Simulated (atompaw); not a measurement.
# Eu: generating and testing a PAW (atompaw) potential

Aim: build the potential from the settings below, then test how well it stands in for the atom: scattering, ghost states and the plane-wave cutoff that it needs.

Method: atompaw 4.2.0.5, PBEsol, scalar-relativistic.

## 1. Starting point

The settings as typed:

| Quantity | Value |
| --- | --- |
| element | europium (Eu, Z = 63) |
| type | PAW |
| frozen core | [Kr] 4d10 |
| valence charge | 17 |
| reference configuration | 4f7 5s2 5p6 5d0 6s1 6p1 |
| partial waves | 5s (bound): rc 2.45 bohr; 6s (bound): rc 3.00 bohr; 5p (bound): rc 2.95 bohr; 6p (bound): rc 2.45 bohr; 5d (bound, empty): rc 3.00 bohr; 5d channel at 0.2 Ry: rc 3.00 bohr; 4f (bound): rc 1.35 bohr; 4f channel at 0.05 Ry: rc 1.35 bohr |
| local potential | bessel scheme, radius 2.95 bohr |
| core correction | smooth core density matched at 2.20 bohr |
| augmentation charge | besselshape compensation charge, radius 2.25 bohr; PAW radius 3.00 bohr; waves and projectors: custom rrkj vanderbiltortho |

The nodes and maxima of the atom's own shells, from an earlier all-electron run, set the scale for the radii.

All-electron outer shells of the reference configuration (PBEsol, scalar-relativistic, ld1.x):

| shell | level (eV) | outermost node (bohr) | outermost maximum (bohr) |
| --- | --- | --- | --- |
| 4p | -259.33 | 0.30 | 0.55 |
| 4d | -136.02 | 0.27 | 0.57 |
| 5s | -46.07 | 0.67 | 1.23 |
| 5p | -25.15 | 0.72 | 1.41 |
| 6s | -4.36 | 1.66 | 3.56 |
| 4f | -4.07 | – | 0.60 |
| 5d | -2.56 | 0.82 | 2.11 |
| 6p | -1.79 | 2.01 | 4.80 |

## 2. Generation

File Eu.input:

```
Eu 63
GGA-PBESOL scalarrelativistic loggrid 2001 logderivrange -5 5 251
6 6 5 4 0 0
6 0 1
6 1 1
5 2 0
4 3 7
0 0 0
c
c
c
c
v
v
c
c
c
v
v
c
c
v
v
3
3.00 2.25 2.95 2.20
n
n
y
0.2
n
y
0.05
n
custom rrkj vanderbiltortho besselshape
bessel
2.45
3.00
2.95
2.45
3.00
3.00
1.35
1.35
PWSCFOUT
UPFDX 0.0125d0 UPFXMIN -7.d0 UPFZMESH 63.d0
END
```

Run with:

```console
$ atompaw < Eu.input > Eu.log
```

Output in the file Eu (summary file):

```text
 Completed calculations for Eu (AE)

 Exchange-correlation type: GGA, Perdew-Burke-Ernzerhof modified (PBEsol)

 Radial integration grid is logarithmic 
 r0 =   1.0731559E-04 h =   6.7608823E-03   n =      2001 rmax =   8.0000000E+01

 Scalar relativistic calculation

 AEatom converged in  46 iterations
   nz     =  63.00
   delta  =       4.077803900641E-14

 All Electron Orbital energies:         
  n  l      occupancy      energy
  1  0      2.0000000E+00 -3.5538286E+03
  2  0      2.0000000E+00 -5.8368583E+02
  3  0      2.0000000E+00 -1.2849959E+02
  4  0      2.0000000E+00 -2.5568731E+01
  5  0      2.0000000E+00 -3.3860431E+00
  6  0      1.0000000E+00 -3.2074535E-01
  2  1      6.0000000E+00 -5.2010023E+02
  3  1      6.0000000E+00 -1.0871488E+02
  4  1      6.0000000E+00 -1.9060550E+01
  5  1      6.0000000E+00 -1.8483132E+00
  6  1      1.0000000E+00 -1.3124427E-01
  3  2      1.0000000E+01 -8.2257875E+01
  4  2      1.0000000E+01 -9.9976070E+00
  5  2      0.0000000E+00 -1.8780430E-01
  4  3      7.0000000E+00 -2.9960625E-01

 Total energy
   Total                    :   -21680.42169037572239

 ---
 Completed calculations for Eu (SC)

 Exchange-correlation type: GGA, Perdew-Burke-Ernzerhof modified (PBEsol)

 Radial integration grid is logarithmic 
 r0 =   1.0731559E-04 h =   6.7608823E-03   n =      2001 rmax =   8.0000000E+01

 Scalar relativistic calculation

 SCatom converged in   4 iterations
   nz     =  63.00
   delta  =       6.411341041431E-14

 Valence Electron Orbital energies:         
  n  l      occupancy      energy
   5  0      2.0000000E+00 -3.3860431E+00
   6  0      1.0000000E+00 -3.2074535E-01
   5  1      6.0000000E+00 -1.8483131E+00
   6  1      1.0000000E+00 -1.3124427E-01
   5  2      0.0000000E+00 -1.8780430E-01
   4  3      7.0000000E+00 -2.9960625E-01

 Total energy
   Total                    :   -21680.42169037266285
   Valence                  :     -634.27027987086603

 PAW parameters: 
       lmax =            3
         rc =    3.0130849334651644     
        irc =         1516
   rc_shape =    2.2529365386753466     
    rc_vloc =    2.9525850421285567     
    rc_core =    2.2076991634622529     
   Vloc: truncated form - Vps(r)=A.sin(qr)/r for r<rc
   Projector type: RRKJ pseudization + Vanderbilt ortho.
   Bessel compensation charge shape zeroed at   2.2529E+00

 Number of basis functions     8
 No.   n  nodes  l      Energy         Cp coeff         Occ
  1    5    4    0   -0.3386043E+01 -0.4252073E+00  0.2000000E+01
  2    6    5    0   -0.3207453E+00  0.1111070E+02  0.1000000E+01
  3    5    3    1   -0.1848313E+01 -0.1309780E+01  0.6000000E+01
  4    6    4    1   -0.1312443E+00 -0.5135972E+01  0.1000000E+01
  5    5    2    2   -0.1878043E+00 -0.1353019E+04  0.0000000E+00
  6  999    3    2    0.2000000E+00 -0.7078505E+02  0.0000000E+00
  7    4    0    3   -0.2996062E+00 -0.6086354E+01  0.7000000E+01
  8  999    1    3    0.5000000E-01 -0.7880139E+01  0.0000000E+00

 Eigenvalues of overlap operator (in the basis of projectors):
    1        1.62416092E-01
    2        2.75115775E-01
    3        4.03694859E-01
    4        2.41747548E+00
    5        2.24219008E+01
    6        2.34626813E+01
    7        7.07790294E+01
    8        9.10013068E+03

 Orbital leakage outside PAW augmentation regions
   orb  is_core?  %out_of_sphere
   1 0    T           0.00
   2 0    T          -0.00
   3 0    T          -0.00
   4 0    T           0.00
   5 0    F           0.40
   6 0    F          78.90
   2 1    T           0.00
   3 1    T          -0.00
   4 1    T           0.00
   5 1    F           2.40
   6 1    F          94.18
   3 2    T           0.00
   4 2    T           0.00
   5 2    F          43.74
   4 3    F           1.30

 Summary of PAW energies
   Total valence energy     :   -634.27021349722793
   Smooth energy            :     93.33734369421556
   One center               :   -727.60755719144345
   Smooth kinetic           :     56.36280868143112
   Vloc energy              :     33.43466469373730
   Smooth exch-corr         :    -10.99306309181755
   One-center xc            :   -465.37184705015335
```

Wall time 34 s (1 thread of Intel Xeon Platinum 8488C, shared host).

All-electron and pseudo partial waves u(r) = r·R(r), from the program's wave files:

| r (bohr) | 6s AE | 6s PS | 5d AE | 5d PS |
| --- | --- | --- | --- | --- |
| 0.115 | -0.0175 | -0.0015 | 0.1437 | 0.0004 |
| 0.231 | -0.0755 | -0.0024 | 0.0601 | 0.0030 |
| 0.346 | 0.0972 | -0.0022 | -0.1374 | 0.0098 |
| 0.462 | 0.1552 | -0.0004 | -0.2343 | 0.0226 |
| 0.577 | 0.0810 | 0.0036 | -0.2145 | 0.0424 |
| 0.692 | -0.0409 | 0.0100 | -0.1258 | 0.0699 |
| 0.808 | -0.1516 | 0.0193 | -0.0087 | 0.1053 |
| 0.923 | -0.2237 | 0.0316 | 0.1096 | 0.1473 |
| 1.038 | -0.2542 | 0.0471 | 0.2179 | 0.1950 |
| 1.154 | -0.2486 | 0.0659 | 0.3118 | 0.2470 |
| 1.269 | -0.2153 | 0.0878 | 0.3885 | 0.3006 |
| 1.385 | -0.1625 | 0.1128 | 0.4501 | 0.3542 |
| 1.500 | -0.0985 | 0.1403 | 0.4972 | 0.4049 |
| 1.615 | -0.0287 | 0.1701 | 0.5321 | 0.4510 |
| 1.731 | 0.0432 | 0.2022 | 0.5570 | 0.4913 |
| 1.846 | 0.1129 | 0.2353 | 0.5731 | 0.5239 |
| 1.962 | 0.1793 | 0.2696 | 0.5823 | 0.5486 |
| 2.077 | 0.2401 | 0.3038 | 0.5857 | 0.5649 |
| 2.192 | 0.2951 | 0.3376 | 0.5845 | 0.5736 |
| 2.308 | 0.3444 | 0.3708 | 0.5798 | 0.5753 |
| 2.423 | 0.3870 | 0.4022 | 0.5723 | 0.5714 |
| 2.538 | 0.4237 | 0.4314 | 0.5626 | 0.5633 |
| 2.654 | 0.4551 | 0.4583 | 0.5514 | 0.5522 |
| 2.769 | 0.4809 | 0.4818 | 0.5391 | 0.5395 |
| 2.885 | 0.5020 | 0.5022 | 0.5260 | 0.5261 |
| 3.000 | 0.5187 | 0.5187 | 0.5125 | 0.5125 |

## 3. Scattering by logarithmic derivatives

Taken from the files of the generation run. The phase is arctan(r·u′/u) with u = r·R, unwrapped, with energies in Ry. A pole is an energy at which the radial function vanishes at the test radius. The pseudo phase is shifted by a multiple of π to meet the all-electron one at the reference energy. Levels narrower than the energy grid can be missing from the poles. The last column is the largest difference on the grid between −1 and +1 Ry.

| channel | radius (bohr) | reference (Ry) | poles AE | poles PS | window around the reference with phases within 0.05 rad (Ry) | largest difference near zero (rad) |
| --- | --- | --- | --- | --- | --- | --- |
| s | 3.01 | -0.32 | -3.34, 2.25 | -3.34, 2.10 | below 3.4 | 0.009 |
| p | 3.01 | -0.13 | -1.70, 3.50 | -1.70, 3.92 | below 4.7 | 0.034 |
| d | 3.01 | -0.19 | 0.55 | 0.55 | below 2.3 | 0.000 |
| f | 3.01 | -0.30 | -0.26, 3.21 | -0.26, 3.47 | below 1.4 | 0.007 |

Phases (rad) along the scan:

| E (Ry) | p AE | p PS | d AE | d PS |
| --- | --- | --- | --- | --- |
| -5.00 | 1.409 | 1.409 | 1.419 | 1.419 |
| -4.52 | 1.398 | 1.398 | 1.410 | 1.411 |
| -4.04 | 1.384 | 1.385 | 1.400 | 1.401 |
| -3.56 | 1.366 | 1.366 | 1.388 | 1.389 |
| -3.08 | 1.338 | 1.338 | 1.373 | 1.373 |
| -2.60 | 1.283 | 1.284 | 1.352 | 1.353 |
| -2.12 | 1.005 | 1.006 | 1.323 | 1.324 |
| -1.64 | -1.622 | -1.622 | 1.278 | 1.279 |
| -1.16 | -1.771 | -1.771 | 1.194 | 1.194 |
| -0.68 | -1.856 | -1.855 | 0.951 | 0.951 |
| -0.20 | -1.969 | -1.969 | -0.557 | -0.557 |
| 0.28 | -2.203 | -2.202 | -1.450 | -1.450 |
| 0.76 | -2.914 | -2.895 | -1.633 | -1.633 |
| 1.24 | -4.006 | -3.974 | -1.743 | -1.742 |
| 1.72 | -4.400 | -4.377 | -1.867 | -1.861 |
| 2.20 | -4.550 | -4.530 | -2.111 | -2.079 |
| 2.68 | -4.630 | -4.609 | -2.939 | -2.735 |
| 3.16 | -4.683 | -4.659 | -4.090 | -3.921 |
| 3.64 | -4.723 | -4.695 | -4.425 | -4.349 |
| 4.12 | -4.759 | -4.723 | -4.553 | -4.503 |
| 4.60 | -4.795 | -4.748 | -4.622 | -4.582 |

## 4. Plane-wave convergence, by spherical Bessel functions

This step uses the generator's waves and projectors in a separate script. Basis: spherical Bessel functions vanishing at 20 bohr, q² up to the cutoff; potential fixed at the reference.

All-electron valence levels (Ry): 5s -3.3860, 6s -0.3207, 5p -1.8483, 6p -0.1312, 5d -0.1878, 4f -0.2996. The lowest levels of each channel (Ry) by cutoff; the last column sums, over occupied levels, occupation times the distance from the level at 400 Ry. A positive value at high cutoff is not a bound level.

| cutoff (Ry) | s #1 | s #2 | p #1 | p #2 | d #1 | f #1 | Σ f·Δε (mRy) |
| --- | --- | --- | --- | --- | --- | --- | --- |
| 8 | -3.3829 | -0.3207 | -1.8458 | -0.1155 | -0.1813 | 0.0735 | 2648.6 |
| 15 | -3.3858 | -0.3207 | -1.8482 | -0.1277 | -0.1877 | 0.0735 | 2615.7 |
| 30 | -3.3860 | -0.3208 | -1.8483 | -0.1312 | -0.1878 | 0.0733 | 2610.5 |
| 45 | -3.3860 | -0.3208 | -1.8483 | -0.1312 | -0.1878 | -0.1055 | 1358.7 |
| 60 | -3.3860 | -0.3208 | -1.8483 | -0.1312 | -0.1878 | -0.2754 | 168.9 |
| 90 | -3.3860 | -0.3208 | -1.8483 | -0.1312 | -0.1878 | -0.2981 | 10.3 |
| 100 | -3.3860 | -0.3208 | -1.8483 | -0.1312 | -0.1878 | -0.2988 | 5.7 |
| 140 | -3.3860 | -0.3208 | -1.8483 | -0.1312 | -0.1878 | -0.2994 | 1.1 |
| 160 | -3.3860 | -0.3208 | -1.8483 | -0.1312 | -0.1878 | -0.2995 | 0.6 |
| 200 | -3.3860 | -0.3208 | -1.8483 | -0.1312 | -0.1878 | -0.2995 | 0.2 |
| 400 | -3.3860 | -0.3208 | -1.8483 | -0.1312 | -0.1878 | -0.2996 | 0.0 |

The sum stays within 10 mRy from 100 Ry and within 1 mRy from 160 Ry. The sum leaves out empty levels, which can need more. Ghost test: no level below the all-electron spectrum of its channel (s, p, d, f tested).

## 5. Summary of results

```
                                                quantity                                              value
               cutoffs for 10 and 1 mRy, occupied levels                                  100 Ry and 160 Ry
                                            bound ghosts                                         none found
largest phase difference near zero energy, channels read                                          0.034 rad
         lowest eigenvalue of the overlap (Bessel basis)                                          0.061 (p)
        share of valence orbitals outside the PAW sphere  5s 0 %, 6s 79 %, 5p 2 %, 6p 94 %, 5d 44 %, 4f 1 %
                                                UPF file                                            written
```

**Reading.** It counts as hard, with 100 Ry needed at the looser tolerance. The slowest occupied level is 4f: taken alone it needs 100 Ry to come within 1 mRy, against 21 Ry for 6p. No bound ghost shows below the valence levels. Of the channels read, p scatters worst near zero energy, by up to 0.03 rad.
